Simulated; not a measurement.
# NaWF3: from a guess to a relaxed structure, part 3 of 3

Aim: relax a trial structure of NaWF3 and see where it ends.

DFT PBE, scalar-relativistic, plane waves, PAW. Earlier steps stand in the parts before.

## 4. Relaxation on the finer mesh

The end of the coarse run is made exact in the group found at a tolerance of 0.06 Å and reduced to its primitive cell.

input.yaml reads:

```yaml
crystal:
  lattice:
    - [4.0640950235, 0.0, 0.0]
    - [0.0, 4.0640950235, 0.0]
    - [0.0, 0.0, 4.0640950235]
  atoms:
    - { symbol: Na, position: [0.5, 0.5, 0.5] }
    - { symbol: W, position: [0.0, 0.0, 0.0], spin: 3.36 }
    - { symbol: F, position: [0.0, 0.5, 0.5] }
    - { symbol: F, position: [0.5, 0.0, 0.5] }
    - { symbol: F, position: [0.5, 0.5, 0.0] }
basis:
  ecutwfc: 420
kpoints:
  mp_grid: { grid: [10, 10, 10] }
hamiltonian:
  xc: pbe
scf:
  occupations: { method: gaussian, width: 0.1 }
output:
  forces: true
  stress: true
  eigenvalues: true
  populations: true
  write_density: true
  write_potential: true
  elf: true
  volumetric_format: npy
magnetization:
  spin_polarized: true
relax:
  adjacent_minimum: "off"
  f_tol: 0.01
  max_steps: 80
  cell: { stress_tol: 0.05 }
```

Run with:

```sh
$ dft run input.yaml --threads 1 --pin off --max-ram 2048MiB --backend cpu --events-out ev --progress --plain --runs-dir out
```

Log, cut to the lines that bear on the results:

```text
Warning: RAYON_NUM_THREADS=1 ignored (pool sized by the plan → 1); use --threads N
[...]
Pseudopotentials: kind: paw
Pseudopotential: Na, paw, valence charge 9, recommended cutoff 420 eV (normal), Na.paw
Pseudopotential: W, paw, valence charge 14, recommended cutoff 420 eV (normal), W.paw
Pseudopotential: F, paw, valence charge 7, recommended cutoff 420 eV (normal), F.paw
Functional definition: PBE
[...]
Crystal: 5 atoms, lattice volume = 67.126 Å³
[...]
    - [0.0, 0.0, 4.0640950235]
  atoms:
    - { symbol: Na, position: [0.5, 0.5, 0.5] }
    - { symbol: W, position: [0.0, 0.0, 0.0] }
    - { symbol: F, position: [0.0, 0.5, 0.5] }
    - { symbol: F, position: [0.5, 0.0, 0.5] }
    - { symbol: F, position: [0.5, 0.5, 0.0] }
--- Löwdin populations: 5 sites ---
  site symbol       q [e]    m [muB]
     0     Na      8.2891     0.0238
     1      W     12.7173     3.9132
     2      F      7.6161     0.0110
     3      F      7.6161     0.0110
     4      F      7.6161     0.0110
  spilling = 0.003300 (of n_electrons = 44.000000)
```

Run time: 29 s. Hardware: 1 thread of Arm Neoverse V2, shared host; peak memory 0.46 GiB.

Step by step:

| step | E - E(step 1) (eV/cell) | largest force component (eV/Å) | pressure (GPa) | volume (Å³) |
| --- | --- | --- | --- | --- |
| 1 | 0.0000 | 0.0000 | 0.03 | 67.13 |
| 2 | 0.0000 | 0.0000 | 0.03 | 67.13 |

Step 1 is the start. Step 2 repeats the geometry before it on a plane-wave basis chosen anew for that cell, so its energy need not be comparable with the rows above.

|  | before | after | change |
| --- | --- | --- | --- |
| a (Å) | 4.064 | 4.064 | 0.0 % |
| b (Å) | 4.064 | 4.064 | 0.0 % |
| c (Å) | 4.064 | 4.064 | 0.0 % |
| volume (Å³/atom) | 13.43 | 13.43 | 0.0 % |
| shortest distance (Å) | 2.032 | 2.032 | 0.0 % |
| space group (0.01 Å) | Pm-3m | Pm-3m | same |

The run keeps the 48 symmetry operations of the start, so it could not have lowered the symmetry.

By site:

```csv
atom,moment in the atom's sphere (μB),Löwdin electrons
Na1,0.00,8.29
W2,3.07,12.72
F3,0.01,7.62
F4,0.01,7.62
F5,0.01,7.62
```

Density in a lattice plane of the grid's cell (edges 4.06 and 4.06 Å, at 0.500 of the third edge), which holds Na and F.

Values in e/Å³, 12 rows by 12 columns:
```
 0.05  0.05  0.07  0.19  0.80  3.96  7.11  3.96  0.80  0.19  0.07  0.05
 0.08  0.07  0.06  0.11  0.31  0.93  1.45  0.93  0.31  0.11  0.06  0.07
 0.25  0.19  0.11  0.07  0.11  0.23  0.30  0.23  0.11  0.07  0.11  0.19
 1.21  0.80  0.31  0.11  0.14  0.48  0.90  0.48  0.14  0.11  0.31  0.80
 7.24  3.96  0.93  0.23  0.48  5.52 10.46  5.52  0.48  0.23  0.93  3.96
12.69  7.11  1.45  0.30  0.90 10.46 18.27 10.46  0.90  0.30  1.45  7.11
 7.24  3.96  0.93  0.23  0.48  5.52 10.46  5.52  0.48  0.23  0.93  3.96
 1.21  0.80  0.31  0.11  0.14  0.48  0.90  0.48  0.14  0.11  0.31  0.80
 0.25  0.19  0.11  0.07  0.11  0.23  0.30  0.23  0.11  0.07  0.11  0.19
 0.08  0.07  0.06  0.11  0.31  0.93  1.45  0.93  0.31  0.11  0.06  0.07
 0.05  0.05  0.07  0.19  0.80  3.96  7.11  3.96  0.80  0.19  0.07  0.05
 0.05  0.05  0.08  0.25  1.21  7.24 12.69  7.24  1.21  0.25  0.08  0.05
```
Columns run along the first of these edges and rows up along the second, over one cell in 12 and 12 even steps from the bottom left corner. Atoms in the plane (fractional): Na at (0.50, 0.50), F at (0.00, 0.50), F at (0.50, 0.00).

ELF in the same plane.

Values, 12 rows by 12 columns:
```
0.06 0.05 0.07 0.31 0.74 0.80 0.75 0.80 0.74 0.31 0.07 0.05
0.09 0.07 0.04 0.12 0.48 0.71 0.76 0.71 0.48 0.12 0.04 0.07
0.41 0.31 0.12 0.03 0.06 0.12 0.14 0.12 0.06 0.03 0.12 0.31
0.77 0.74 0.48 0.06 0.04 0.29 0.40 0.29 0.04 0.06 0.48 0.74
0.70 0.80 0.71 0.12 0.29 0.57 0.49 0.57 0.29 0.12 0.71 0.80
0.49 0.75 0.76 0.14 0.40 0.49 0.26 0.49 0.40 0.14 0.76 0.75
0.70 0.80 0.71 0.12 0.29 0.57 0.49 0.57 0.29 0.12 0.71 0.80
0.77 0.74 0.48 0.06 0.04 0.29 0.40 0.29 0.04 0.06 0.48 0.74
0.41 0.31 0.12 0.03 0.06 0.12 0.14 0.12 0.06 0.03 0.12 0.31
0.09 0.07 0.04 0.12 0.48 0.71 0.76 0.71 0.48 0.12 0.04 0.07
0.06 0.05 0.07 0.31 0.74 0.80 0.75 0.80 0.74 0.31 0.07 0.05
0.07 0.06 0.09 0.41 0.77 0.70 0.49 0.70 0.77 0.41 0.09 0.06
```
Columns run along the first of these edges and rows up along the second, over one cell in 12 and 12 even steps from the bottom left corner. Atoms in the plane (fractional): Na at (0.50, 0.50), F at (0.00, 0.50), F at (0.50, 0.00).

Both are smooth fields of the valence electrons: close to the nuclei they are not physical.

Spin density (up less down) in a lattice plane of the grid's cell (edges 4.06 and 4.06 Å, at 0.500 of the third edge), which holds Na and F.

Ten even steps from '0' (-0.01 e/Å³) to '9' (0.05 e/Å³):
```
554322100037973000122345
443321100025652000112334
333221100012221000112233
222111100001110000111122
111111100000000000111111
000000000000000000000000
000000000000000000000000
121100000000100000000112
665311000011111000011356
897411000011111000011479
665311000011111000011356
121100000000100000000112
000000000000000000000000
000000000000000000000000
111111100000000000111111
222111100001110000111122
333221100012221000112233
443321100025652000112334
554322100037973000122345
554332100026862000123345
```
Columns run along the first of these edges and rows up along the second, over one cell in 24 and 20 even steps from the bottom left corner. Atoms in the plane (fractional): Na at (0.50, 0.50), F at (0.00, 0.50), F at (0.50, 0.00).

Maxima of ELF outside the ion cores: 0.84 in the shell around F, 0.6 Å from F.

## 5. Summary of results

What follows sums up all 3 parts. Changes of volume or cell count from the first structure of part 1.

| quantity | value |
| --- | --- |
| symmetry at the end (tolerance 0.05 Å) | space group Pm-3m (No. 221) |
| conventional cell | a = 4.064 Å, b = 4.064 Å, c = 4.064 Å, α = 90.00°, β = 90.00°, γ = 90.00° |
| volume | 13.43 Å³/atom |
| energy over the elements (uncorrected; H, N, O, F and Cl as molecules) | -0.71 eV/atom |
| gap on the mesh | none (metal) |
| total moment | 4.00 μB/cell |

**Reading.** The space group Pm-3m (No. 221) is kept, and the volume per atom shrinks by 16.9 % from the first guess. A negative formation energy is needed for stability but isn't enough; other structures and compounds were not set against it here. No finished test with a distortion of lower symmetry is shown, so the end may be a saddle point. The runs treat W without spin-orbit coupling. Other magnetic orders were not searched.
